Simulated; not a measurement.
# TiMo2S4: from a guess to a relaxed structure

The task: take a trial cell of TiMo2S4 to zero force and stress.

Computed with an electronic-structure code (DFT PBE, scalar-relativistic, plane waves, PAW, unless a step's input says otherwise).

## (1) The structure to begin with

The structure is hexagonal, space group P6/mmm (No. 191). Conventional cell: a = 5.767 Å, b = 5.767 Å, c = 4.871 Å, α = 90.00°, β = 90.00°, γ = 120.00°. Ti (site symmetry 6/mmm) is surrounded by 2 S at 2.44 Å. Mo (site symmetry -6m2) has 3 S at 1.66 Å as nearest neighbours. Around S (site symmetry mmm) lie 2 Mo at 1.66 Å. Around S (site symmetry 6/mmm) lie 2 Ti at 2.44 Å.

Coordinates:

```xyz
7
Lattice="5.7674 0.0000 0.0000 -2.8837 4.9947 0.0000 0.0000 0.0000 4.8713" Properties=species:S:1:pos:R:3 pbc="T T T"
Ti    0.0000    0.0000    2.4356
Mo    0.0000    3.3298    2.4356
Mo    2.8837    1.6649    2.4356
S     2.8837    0.0000    2.4356
S    -1.4418    2.4974    2.4356
S     1.4418    2.4974    2.4356
S     0.0000    0.0000    0.0000
```

Recipe of the guess: random cell by space group and Wyckoff sites (P6/mmm, No. 191). Lengths come from tabulated atomic sizes and are only a guess.

## (2) The guess as it stands, on a coarse mesh

input.yaml

```yaml
crystal:
  lattice:
    - [5.76738306, 0.0, 0.0]
    - [-2.88369153, 4.99470025, 0.0]
    - [0.0, 0.0, 4.87128799]
  atoms:
    - { symbol: Ti, position: [0.0, 0.0, 0.5], spin: -1.0 }
    - { symbol: Mo, position: [0.33333333, 0.66666667, 0.5], spin: -1.0 }
    - { symbol: Mo, position: [0.66666667, 0.33333333, 0.5], spin: 1.0 }
    - { symbol: S, position: [0.5, 0.0, 0.5] }
    - { symbol: S, position: [0.0, 0.5, 0.5] }
    - { symbol: S, position: [0.5, 0.5, 0.5] }
    - { symbol: S, position: [0.0, 0.0, 0.0] }
basis:
  ecutwfc: 420
kpoints:
  mp_grid: { grid: [3, 3, 4] }
hamiltonian:
  xc: pbe
scf:
  occupations: { method: gaussian, width: 0.1 }
  lower_state_search: "off"
output:
  forces: true
  stress: true
  eigenvalues: true
  populations: true
magnetization:
  spin_polarized: true
```

Run with:

```console
$ dft run input.yaml --threads 1 --pin off --max-ram 2560MiB --backend cpu --events-out ev --progress --plain --runs-dir out
```

The log of the run, shortened:

```text
Warning: RAYON_NUM_THREADS=1 ignored (pool sized by the plan → 1); use --threads N
[...]
Pseudopotentials: kind: paw
Pseudopotential: Ti, paw, valence charge 12, recommended cutoff 420 eV (normal), Ti.paw
Pseudopotential: Mo, paw, valence charge 14, recommended cutoff 420 eV (normal), Mo.paw
Pseudopotential: S, paw, valence charge 6, recommended cutoff 420 eV (normal), S.paw
Functional definition: PBE
[...]
Crystal: 7 atoms, lattice volume = 140.324 Å³
Basis set: ecut = 420 eV, 2765 PW (Γ), exchange–correlation on 80×80×72 points (8 copies of the dense FFT grid, shifted against one another)
Bands: 41, of which v1, the nominal top of the filled ones, is band 32 counted from 1 (31 counted from 0)
Symmetry: 12 space group operations
[...]
  atom   5  S     -0.00000044    -0.00000025     0.00000000
  atom   6  S      0.00000044    -0.00000025     0.00000000
  atom   7  S      0.00000000    -0.00000000     0.00000000
[...]
--- Stress (GPa, compression-positive) ---
      178.257944       0.000000       0.000000
        0.000000     178.257944       0.000000
        0.000000       0.000000      -7.329195
  P = ⅓ Tr σ = 116.3956 GPa (1163.956 kbar)
--- Band table (eV; the first three rows and the last of 18) ---
[...]
--- Löwdin populations: 7 sites ---
  site symbol       q [e]    m [muB]
     0     Ti     11.3629    -0.4075
     1     Mo     15.0088     0.0303
     2     Mo     15.0088     0.0303
     3      S      5.0553     0.0127
     4      S      5.0553     0.0127
     5      S      5.0553     0.0127
     6      S      6.5527     0.0918
  spilling = 0.014078 (of n_electrons = 64.000000)
```

Run time: 24 s. Hardware: 1 thread of Arm Neoverse V2, shared host; peak memory 0.41 GiB.

Per atom:

| atom | moment in the atom's sphere (μB) | Löwdin electrons |
| --- | --- | --- |
| Ti1 | -0.29 | 11.36 |
| Mo2 | 0.01 | 15.01 |
| Mo3 | 0.01 | 15.01 |
| S4 | 0.00 | 5.06 |
| S5 | 0.00 | 5.06 |
| S6 | 0.00 | 5.06 |
| S7 | 0.05 | 6.55 |

The Löwdin counts miss 0.90 of the 64 electrons, which the atomic orbitals do not span, so they are no charges.

The probe gives pressure 116.4 GPa, largest force 0.00 eV/Å, gap on this mesh none (metal). A guess like this is first relaxed loosely on the coarse mesh.

## (3) Coarse relaxation

Changes to input.yaml since step 2:

```diff
@@ -29 +29,6 @@
   spin_polarized: true
+relax:
+  adjacent_minimum: "off"
+  f_tol: 0.04
+  max_steps: 70
+  cell: { stress_tol: 0.4 }
```

Run with:

```console
$ dft run input.yaml --threads 1 --pin off --max-ram 2560MiB --backend cpu --events-out ev --progress --plain --runs-dir out
```

The log of the run:

```text
Warning: RAYON_NUM_THREADS=1 ignored (pool sized by the plan → 1); use --threads N
Engine: dft, aarch64-unknown-linux-gnu
Pseudopotentials: kind: paw
Pseudopotential: Ti, paw, valence charge 12, recommended cutoff 420 eV (normal), Ti.paw
Pseudopotential: Mo, paw, valence charge 14, recommended cutoff 420 eV (normal), Mo.paw
Pseudopotential: S, paw, valence charge 6, recommended cutoff 420 eV (normal), S.paw
Functional definition: PBE
  parameter kappa = 0.804
  parameter beta = 0.06672455060314922
  exchange = pbe_x(kappa = kappa, mu = beta*pi^2/3)
  correlation = pbe_c(beta = beta)
Crystal: 7 atoms, lattice volume = 140.324 Å³
Basis set: ecut = 420 eV, 2765 PW (Γ), exchange–correlation on 80×80×72 points (8 copies of the dense FFT grid, shifted against one another)
Bands: 41, of which v1, the nominal top of the filled ones, is band 32 counted from 1 (31 counted from 0)
Symmetry: 12 space group operations
Space group: P-6m2 (ITA 187), of the structure as read, at distance tolerance 5.2e-5 Å
Magnetic group: BNS 187.209 (UNI 1439), of the structure as read, at distance tolerance 5.2e-5 Å
k-points: 9 of 36 (time reversal used)
Non-local potential: Ti, projectors of the file, l = 0: 3, l = 1: 2, l = 2: 3, l = 3: 1
Non-local potential: Mo, projectors of the file, l = 0: 3, l = 1: 2, l = 2: 2, l = 3: 1
Non-local potential: S, projectors of the file, l = 0: 2, l = 1: 2, l = 2: 2
PAW form: soft (Blöchl's): semilocal exchange-correlation on the pseudo side does not see the compensation charge
PAW one-centre angular grid: Ti, 590 points (default); XC on 64 Gauss nodes
PAW one-centre angular grid: Mo, 590 points (default); XC on 64 Gauss nodes
PAW one-centre angular grid: S, 110 points (default); XC on 64 Gauss nodes
Initial density: superposition of atomic densities (chi_scale 0.1, normalization cell, long waves kept (reshape's long-wave potential 0.01 eV rms))
Starting moments: Σ|m| = 3 μB on 3 of 7 sites
Initial wavefunctions: pseudopotential atomic-orbital guess
Functional: x = pbe(κ = 0.804, μ = 0.2195149727645171), c = pbe(β = 0.06672455060314922)
SCF iter   1: F=—  HF=-15983.431198 eV  |F-HF|=—  |Δ(HF+E_count)|=         —  Δρ=4.85e-2 (↑4.85e-2 ↓4.33e-2)  dr2=1.19e1  dr2_m=6.77e-1  M=-0.520 μB ∫|m|=1.469 μB  β_m=0.30  ethr=3.10e-3  ⟨swp⟩=7.9  Hψ=3595  notcnv=0
preconditioner: auto → Kerker (q_TF=auto, 2.394 Å⁻¹)  [metal: Δε(μ)=0.084 eV  Ē_g=8.127 eV  σ=0.100 eV  W_gap=0.42  n_scr=26 (ndim 8)  ℏωp=19.8 eV  f_vac=0.064  D(μ)=3.88/eV (n_scr^D=26)]
spin=Collinear: Kerker preconditioning applied to the charge; magnetization (m = ρ↑ − ρ↓) channel mixes plain (no charge-response kernel on spin).
SCF iter   2: F=—  HF=-15982.369991 eV  |F-HF|=—  |Δ(HF+E_count)|=    1.06e0  Δρ=3.70e-2 (↑3.10e-2 ↓3.70e-2)  dr2=5.31e0  dr2_m=5.47e-1  M=-0.243 μB ∫|m|=0.954 μB  β_m=0.30  ethr=3.10e-3  ⟨swp⟩=3.1  Hψ=1497  notcnv=0  defer=37
preconditioner: auto → Resta (q_TF=auto, 2.394 Å⁻¹)  ε∞=6.5  [insulator: Δε(μ)=0.198 eV  Ē_g=8.448 eV  σ=0.100 eV  W_gap=0.57  n_scr=26 (ndim 8)  ℏωp=19.8 eV  f_vac=0.050  D(μ)=1.89/eV (n_scr^D=8)  ε∞_Penn≈6.5]
spin=Collinear: Resta preconditioning applied to the charge; magnetization (m = ρ↑ − ρ↓) channel mixes plain (no charge-response kernel on spin).
SCF iter   3: F=—  HF=-15981.769548 eV  |F-HF|=—  |Δ(HF+E_count)|=   6.00e-1  Δρ=2.41e-2 (↑2.41e-2 ↓2.15e-2)  dr2=2.97e0  dr2_m=2.18e-1  M=-0.437 μB ∫|m|=1.156 μB  β_m=0.30  ethr=3.10e-3  ⟨swp⟩=2.5  Hψ=1050  notcnv=0  defer=37
SCF iter   4: F=—  HF=-15981.113210 eV  |F-HF|=—  |Δ(HF+E_count)|=   6.56e-1  Δρ=1.21e-2 (↑1.21e-2 ↓1.08e-2)  dr2=3.32e-1  dr2_m=1.38e-1  M=-0.368 μB ∫|m|=1.022 μB  β_m=0.30  ethr=3.10e-3  ⟨swp⟩=2.7  Hψ=1386  notcnv=0  defer=38
SCF iter   5: F=—  HF=-15981.122518 eV  |F-HF|=—  |Δ(HF+E_count)|=   9.31e-3  Δρ=1.25e-2 (↑7.80e-3 ↓1.25e-2)  dr2=2.09e-1  dr2_m=1.09e-1  M=-0.237 μB ∫|m|=0.831 μB  β_m=0.30  ethr=5.19e-4  ⟨swp⟩=2.0  Hψ=824  notcnv=0  defer=38
SCF iter   6: F=—  HF=-15981.125171 eV  |F-HF|=—  |Δ(HF+E_count)|=   2.65e-3  Δρ=6.81e-3 (↑6.81e-3 ↓6.46e-3)  dr2=1.14e-2  dr2_m=5.44e-2  M=-0.247 μB ∫|m|=0.823 μB  β_m=0.30  ethr=3.27e-4  ⟨swp⟩=2.1  Hψ=1071  notcnv=0  defer=40
SCF iter   7: F=—  HF=-15981.138336 eV  |F-HF|=—  |Δ(HF+E_count)|=   1.32e-2  Δρ=5.63e-3 (↑5.63e-3 ↓4.43e-3)  dr2=1.23e-2  dr2_m=3.08e-2  M=-0.246 μB ∫|m|=0.792 μB  β_m=0.30  ethr=1.78e-5  ⟨swp⟩=2.1  Hψ=1052  notcnv=0  defer=40
SCF iter   8: F=—  HF=-15981.145281 eV  |F-HF|=—  |Δ(HF+E_count)|=   6.95e-3  Δρ=4.27e-3 (↑3.74e-3 ↓4.27e-3)  dr2=3.08e-3  dr2_m=2.03e-2  M=-0.233 μB ∫|m|=0.743 μB  β_m=0.30  ethr=1.78e-5  ⟨swp⟩=2.1  Hψ=1205  notcnv=0  defer=40
SCF iter   9: F=—  HF=-15981.149373 eV  |F-HF|=—  |Δ(HF+E_count)|=   4.09e-3  Δρ=3.08e-3 (↑3.02e-3 ↓3.08e-3)  dr2=1.58e-4  dr2_m=1.19e-2  M=-0.232 μB ∫|m|=0.720 μB  β_m=0.30  ethr=4.80e-6  ⟨swp⟩=2.0  Hψ=895  notcnv=0  defer=40
Mixer restart at iter 9: flushing history
spin-set hold released at iteration 9 (site moments contracting): the magnetisation degrees of freedom join the quasi-Newton model from the next iteration; the mixer history was flushed
SCF iter  10: F=—  HF=-15981.151595 eV  |F-HF|=—  |Δ(HF+E_count)|=   2.22e-3  Δρ=2.39e-3 (↑2.39e-3 ↓2.39e-3)  dr2=9.93e-5  dr2_m=7.32e-3  M=-0.230 μB ∫|m|=0.698 μB  β_m=0.61  ethr=2.47e-7  ⟨swp⟩=2.2  Hψ=1188  notcnv=0  defer=40
SCF iter  11: F=—  HF=-15981.155760 eV  |F-HF|=—  |Δ(HF+E_count)|=   4.16e-3  Δρ=9.04e-4 (↑1.46e-4 ↓9.04e-4)  dr2=2.05e-3  dr2_m=2.94e-4  M=-0.224 μB ∫|m|=0.609 μB  β_m=0.61  ethr=1.55e-7  ⟨swp⟩=3.0  Hψ=1541  notcnv=0  defer=40
SCF iter  12: F=—  HF=-15981.155756 eV  |F-HF|=—  |Δ(HF+E_count)|=   3.54e-6  Δρ=4.18e-4 (↑4.18e-4 ↓2.01e-4)  dr2=2.45e-4  dr2_m=1.10e-4  M=-0.224 μB ∫|m|=0.601 μB  β_m=0.80  ethr=1.55e-7  ⟨swp⟩=2.2  Hψ=1268  notcnv=0  defer=40
SCF iter  13: F=—  HF=-15981.155906 eV  |F-HF|=—  |Δ(HF+E_count)|=   1.49e-4  Δρ=1.79e-4 (↑1.79e-4 ↓1.71e-4)  dr2=3.25e-5  dr2_m=3.58e-5  M=-0.223 μB ∫|m|=0.579 μB  β_m=0.90  ethr=1.55e-7  ⟨swp⟩=2.0  Hψ=1101  notcnv=0  defer=40
SCF iter  14: F=—  HF=-15981.155868 eV  |F-HF|=—  |Δ(HF+E_count)|=   3.77e-5  Δρ=9.98e-5 (↑6.69e-5 ↓9.98e-5)  dr2=4.35e-5  dr2_m=4.78e-6  M=-0.223 μB ∫|m|=0.562 μB  β_m=0.78  ethr=5.08e-8  ⟨swp⟩=2.7  Hψ=1318  notcnv=0  defer=40
SCF iter  15: F=—  HF=-15981.155867 eV  |F-HF|=—  |Δ(HF+E_count)|=   5.74e-7  Δρ=2.95e-5 (↑2.95e-5 ↓2.09e-5)  dr2=3.12e-6  dr2_m=4.84e-7  M=-0.223 μB ∫|m|=0.555 μB  β_m=0.74  ethr=5.08e-8  ⟨swp⟩=2.0  Hψ=1034  notcnv=0  defer=40
SCF iter  16: F=—  HF=-15981.155867 eV  |F-HF|=—  |Δ(HF+E_count)|=   4.76e-8  Δρ=1.23e-5 (↑1.15e-5 ↓1.23e-5)  dr2=5.45e-8  dr2_m=1.72e-7  M=-0.223 μB ∫|m|=0.554 μB  β_m=0.87  ethr=1.56e-10  ⟨swp⟩=12.2  Hψ=3808  notcnv=0
iter 17 did not close the SCF: its close was put off for a magnetic moment that had not settled (scf_convergence_deferred on its scf_iter line)
SCF iter  17: F=-15981.155868 eV  HF=-15981.155868 eV  |F-HF|=9.07e-9  |Δ(HF+E_count)|=   4.03e-7  Δρ=3.80e-6 (↑2.77e-6 ↓3.80e-6)  dr2=1.45e-8  dr2_m=1.19e-8  M=-0.223 μB ∫|m|=0.554 μB  β_m=0.89  ethr=8.51e-11  ⟨swp⟩=5.2  Hψ=2466  notcnv=0
iter 18 did not close the SCF: its close was put off for a magnetic moment that had not settled (scf_convergence_deferred on its scf_iter line)
SCF iter  18: F=-15981.155868 eV  HF=-15981.155868 eV  |F-HF|=7.39e-10  |Δ(HF+E_count)|=   3.04e-8  Δρ=8.18e-7 (↑7.21e-7 ↓8.18e-7)  dr2=1.03e-9  dr2_m=6.21e-10  M=-0.223 μB ∫|m|=0.554 μB  β_m=0.93  ethr=2.27e-11  ⟨swp⟩=1.9  Hψ=2542  notcnv=0
SCF iter  19: F=-15981.155868 eV  HF=-15981.155868 eV  |F-HF|=5.46e-12  |Δ(HF+E_count)|=   2.10e-9  Δρ=2.36e-7 (↑2.22e-7 ↓2.36e-7)  dr2=1.98e-10  dr2_m=4.94e-11  M=-0.223 μB ∫|m|=0.554 μB  ethr=1.62e-12  ⟨swp⟩=1.0  Hψ=2102  notcnv=0
SCF 1 converged in 19 iterations: F = -15981.155868 eV  dr2 = 1.98e-10
relax step   1: F+E_penalty+E_count = -15981.15586790 eV  Δ(F+E_penalty+E_count) = +0.000e0 eV  max|allowed force component| = 5.087e-7 eV/Å  Δτ_max = 0.0000 Å  P = +116.396 GPa  Ω = 140.324 Å³  (19 SCF iters, dr2 threshold 1.00e-7 eV, accepted)
[... from here on, the SCF cycles and remarks between the steps are left out ...]
relax step   2: F+E_penalty+E_count = -15994.16596235 eV  Δ(F+E_penalty+E_count) = -1.301e1 eV  max|allowed force component| = 1.107e-5 eV/Å  Δτ_max = 0.0000 Å  P = +79.278 GPa  Ω = 153.969 Å³  energy of the carried Pulay correction = -2.882e-3 eV  (12 SCF iters, dr2 threshold 7.00e-7 eV, accepted)
relax step   3: F+E_penalty+E_count = -16003.42507594 eV  Δ(F+E_penalty+E_count) = -9.259e0 eV  max|allowed force component| = 3.930e-5 eV/Å  Δτ_max = 0.0000 Å  P = +52.157 GPa  Ω = 167.720 Å³  energy of the carried Pulay correction = -5.542e-3 eV  (13 SCF iters, dr2 threshold 7.00e-7 eV, accepted)
relax step   4: F+E_penalty+E_count = -16009.82706882 eV  Δ(F+E_penalty+E_count) = -6.402e0 eV  max|allowed force component| = 9.547e-5 eV/Å  Δτ_max = 0.0000 Å  P = +31.875 GPa  Ω = 181.680 Å³  energy of the carried Pulay correction = -8.027e-3 eV  (13 SCF iters, dr2 threshold 7.00e-7 eV, accepted)
relax step   5: F+E_penalty+E_count = -16013.80901910 eV  Δ(F+E_penalty+E_count) = -3.982e0 eV  max|allowed force component| = 2.552e-4 eV/Å  Δτ_max = 0.0000 Å  P = +17.258 GPa  Ω = 194.639 Å³  energy of the carried Pulay correction = -1.017e-2 eV  (14 SCF iters, dr2 threshold 7.00e-7 eV, accepted)
relax step   6: F+E_penalty+E_count = -16015.94633120 eV  Δ(F+E_penalty+E_count) = -2.137e0 eV  max|allowed force component| = 4.234e-4 eV/Å  Δτ_max = 0.0000 Å  P = +7.173 GPa  Ω = 204.279 Å³  energy of the carried Pulay correction = -1.172e-2 eV  (15 SCF iters, dr2 threshold 7.00e-7 eV, accepted)
relax step   7: F+E_penalty+E_count = -16016.57666843 eV  Δ(F+E_penalty+E_count) = -6.303e-1 eV  max|allowed force component| = 1.703e-4 eV/Å  Δτ_max = 0.0000 Å  P = -0.099 GPa  Ω = 209.922 Å³  energy of the carried Pulay correction = -1.265e-2 eV  (14 SCF iters, dr2 threshold 7.00e-7 eV, accepted)
relax step   8: F+E_penalty+E_count = -16016.58558977 eV  Δ(F+E_penalty+E_count) = -8.921e-3 eV  max|allowed force component| = 3.135e-4 eV/Å  Δτ_max = 0.0000 Å  P = -0.094 GPa  Ω = 211.400 Å³  energy of the carried Pulay correction = -1.284e-2 eV  (14 SCF iters, dr2 threshold 7.00e-7 eV, accepted)
relax step   9: F+E_penalty+E_count = -16017.31589858 eV  Δ(F+E_penalty+E_count) = -7.303e-1 eV  max|allowed force component| = 9.136e-5 eV/Å  Δτ_max = 0.0000 Å  P = +3.768 GPa  Ω = 211.400 Å³  stress off target by 5.37e0 GPa  SCF on the basis re-selected at this cell (its energy is not comparable with the rows above)  (15 SCF iters)
relax step  10: F+E_penalty+E_count = -16017.47102072 eV  Δ(F+E_penalty+E_count) = -1.551e-1 eV  max|allowed force component| = 3.799e-4 eV/Å  Δτ_max = 0.0000 Å  P = +0.942 GPa  Ω = 220.028 Å³  energy of the carried Pulay correction = -8.381e-4 eV  (17 SCF iters, dr2 threshold 7.00e-7 eV, accepted)
relax step  11: F+E_penalty+E_count = -16017.48261048 eV  Δ(F+E_penalty+E_count) = -1.159e-2 eV  max|allowed force component| = 6.157e-4 eV/Å  Δτ_max = 0.0000 Å  P = -0.020 GPa  Ω = 223.951 Å³  energy of the carried Pulay correction = -1.324e-3 eV  (14 SCF iters, dr2 threshold 7.00e-7 eV, accepted)
relax step  12: F+E_penalty+E_count = -16017.48354881 eV  Δ(F+E_penalty+E_count) = -9.383e-4 eV  max|allowed force component| = 1.934e-4 eV/Å  Δτ_max = 0.0000 Å  P = -0.029 GPa  Ω = 223.951 Å³  stress off target by 6.90e-2 GPa  SCF on the basis re-selected at this cell (its energy is not comparable with the rows above)  (11 SCF iters)
basis re-selected at this cell: Δ(F+E_penalty+E_count) = -9.383e-4 eV, ΔP = -0.010 GPa vs the last step (what re-selecting the basis moved, of the pressure what is left beyond the Pulay correction that the steps carried, after the strain that the cell walked since its last selection, with what the two solves' SCF thresholds leave and, on support functions, any second-order correction that the steps lacked; it is no measure of the basis error at this ecutwfc). The dense FFT grid was sized anew with the basis: this SCF ran on 54×54×30 points, the steps before it on 50×50×30, so part of this shift can come from that change (see relax.cell in the input reference). This SCF's stress stands 6.90e-2 GPa from its target on what of the cell is left free (relax.cell.stress_tol is 4.00e-1 GPa) and its largest allowed force component is 1.93e-4 eV/Å (relax.f_tol is 4.00e-2 eV/Å): within both. The SCF that opened basis_selection 3 on the relax_step rows held site moments apart from the step before it or from the last such SCF, and the relaxation stands in the state that it held: that need not be the state that the run set out in. Its row bears moments_apart
SCF converged after 11 iterations
Magnetization: 0.2152 μB (32.1076 up, 31.8924 down)
Absolute magnetization: 3.3776 μB (∫|ρ↑−ρ↓|, with the PAW one-centre terms)
Spin contamination: 1.1749 ħ² per cell (⟨S²⟩ above its minimum at these occupations)
Per-site moments (μB) at R_I (Å): [(-1.0426026405414892, 0.9186795710399775), (0.4045529358775043, 0.9073164826849425), (0.4045227345717277, 0.9073209035399451), (-0.00939029414331896, 0.9073164826849425), (-0.009390294143318982, 0.9073164826849425), (-0.009390294143319046, 0.9073164826849425), (0.0872688968838832, 0.9186795710399775)]
Free energy (F): -16017.483549 eV
Harris-Foulkes:  -16017.483549 eV  (|F-HF|=2.35e-9)
Internal energy: -16017.429004 eV  (E = F + TS)
E sigma→0 (E₀):  -16017.456276 eV
Entropy (-TS):   -0.054545 eV (-7.792 meV/atom)
Fermi energy:    4.464847 eV
--- Per-component energies (eV) ---
  E_band       = -899.220370
  E_kinetic    = 1579.202695
  E_local      = -5942.906450  (includes V_loc(G=0)·N_el)
  E_nonlocal   = 415.609677
  E_hartree    = 2224.839626
  E_xc         = -844.497427
  E_vxc        = -917.924308  (∫ρ·V_xc dr)
  E_paw        = -9854.827773  (= ΣΔE_a)
  E_vpaw       = -482.881290  (= ΣTr[D̂ρ^β])
  E_aug_tail   = 0.000228  (compensation charges beyond the density's cutoff)
  E_ewald      = -3594.849580
  E_smearing   = -0.054545  (= −TS)
  E_closure    = -0.000000  (closes the sum)
  Σ components = -16017.483549   (vs F -16017.483549, Δ=0.00e0)
--- Forces (eV/Å), atoms counted from 1 ---
  atom   1  Ti     0.00000000     0.00000000     0.00000000
  atom   2  Mo     0.00000000     0.00000000     0.00000000
  atom   3  Mo    -0.00000000    -0.00000000     0.00000000
  atom   4  S      0.00000000     0.00019343     0.00000000
  atom   5  S     -0.00016752    -0.00009672     0.00000000
  atom   6  S      0.00016752    -0.00009672     0.00000000
  atom   7  S     -0.00000000    -0.00000000     0.00000000
  max |Σ_I F_I| component: 2.71e-20 eV/Å
--- Stress (GPa, compression-positive) ---
       -0.069023       0.000000       0.000000
        0.000000      -0.069023       0.000000
        0.000000       0.000000       0.050794
  P = ⅓ Tr σ = -0.0291 GPa (-0.291 kbar)
--- Band table (eV; the first three rows and the last of 18) ---
  k-point 0 ↑: bands = ["-56.7733", "-56.7723", "-52.4871", "-31.1271", "-31.1271", "-31.1075", "-31.1075", "-30.7156", "-30.7146", "-28.9135", "-28.7278", "-28.7278", "-9.1595", "-8.4902", "-8.4902", "-8.2415", "-1.4772", "-0.8481", "-0.8481", "0.8270", "0.8270", "0.9497", "0.9497", "1.7529", "2.1912", "2.2024", "2.5140", "2.5140", "3.1312", "3.3912", "3.3912", "3.6105", "3.7025", "3.7025", "4.9793", "5.1144", "5.1144", "5.7558", "5.7558", "6.4768", "6.4768"]
[... 3 lines left out ...]
--- Relaxed structure (10 steps of the walk, 10 accepted, 2 SCFs on fresh bases) ---
  F+E_penalty+E_count = -16017.48354881 eV   max|allowed force component| = 1.934e-4 eV/Å   (the final SCF, on the basis selected at the relaxed cell)
  cell:  # Å, volume = 223.9514 Å³
    - [7.619500970316348, 0.0, 0.0]
    - [-3.809750485158174, 6.598681404454137, 0.0]
    - [0.0, 0.0, 4.454203980799891]
  atoms:
    - { symbol: Ti, position: [2.743409220539146e-23, 5.684028852049409e-24, 0.5] }
    - { symbol: Mo, position: [0.3333333333333333, 0.6666666666666666, 0.5] }
    - { symbol: Mo, position: [0.6666666666666666, 0.3333333333333333, 0.5] }
    - { symbol: S, position: [0.4999995939634151, -8.120731698721722e-7, 0.5] }
    - { symbol: S, position: [8.120731698202377e-7, 0.5000004060365848, 0.5] }
    - { symbol: S, position: [0.499999593963415, 0.5000004060365848, 0.5] }
    - { symbol: S, position: [2.7434092204864895e-23, 5.6840288520363856e-24, 0.0] }
--- Löwdin populations: 7 sites ---
  site symbol       q [e]    m [muB]
     0     Ti     11.0996    -1.5935
     1     Mo     13.7703     0.8075
     2     Mo     13.7703     0.8075
     3      S      6.1349    -0.0042
     4      S      6.1349    -0.0042
     5      S      6.1349    -0.0042
     6      S      6.5205     0.1820
  spilling = 0.006789 (of n_electrons = 64.000000)
```

It took 4.2 min on 1 thread of Arm Neoverse V2, shared host; peak memory 0.51 GiB.

The steps of the relaxation:

```csv
step,energy from step 1 (eV/cell),largest force component (eV/Å),pressure (GPa),volume (Å³)
1,0.0000,0.0000,116.40,140.32
2,-13.0101,0.0000,79.28,153.97
3,-22.2692,0.0000,52.16,167.72
4,-28.6712,0.0001,31.87,181.68
5,-32.6532,0.0003,17.26,194.64
6,-34.7905,0.0004,7.17,204.28
7,-35.4208,0.0002,-0.10,209.92
8,-35.4297,0.0003,-0.09,211.40
9,-36.1600,0.0001,3.77,211.40
10,-36.3152,0.0004,0.94,220.03
11,-36.3267,0.0006,-0.02,223.95
12,-36.3277,0.0002,-0.03,223.95
```

Step 1 is the start. Steps 9, 12 each repeat the geometry before them on a plane-wave basis chosen anew, so the energy can jump there without any move.

|  | before | after | change |
| --- | --- | --- | --- |
| a (Å) | 5.767 | 7.620 | +32.1 % |
| b (Å) | 5.767 | 7.620 | +32.1 % |
| c (Å) | 4.871 | 4.454 | -8.6 % |
| volume (Å³/atom) | 20.05 | 31.99 | +59.6 % |
| shortest distance (Å) | 1.665 | 2.200 | +32.1 % |
| space group (0.01 Å) | P6/mmm | P6/mmm | same |


Site by site:

| atom | moment in the atom's sphere (μB) | Löwdin electrons |
| --- | --- | --- |
| Ti1 | -1.04 | 11.10 |
| Mo2 | 0.40 | 13.77 |
| Mo3 | 0.40 | 13.77 |
| S4 | -0.01 | 6.13 |
| S5 | -0.01 | 6.13 |
| S6 | -0.01 | 6.13 |
| S7 | 0.09 | 6.52 |

The Löwdin counts miss 0.43 of the 64 electrons, which the atomic orbitals do not span, so they are no charges.

(Part 1 of 2 ends here.)
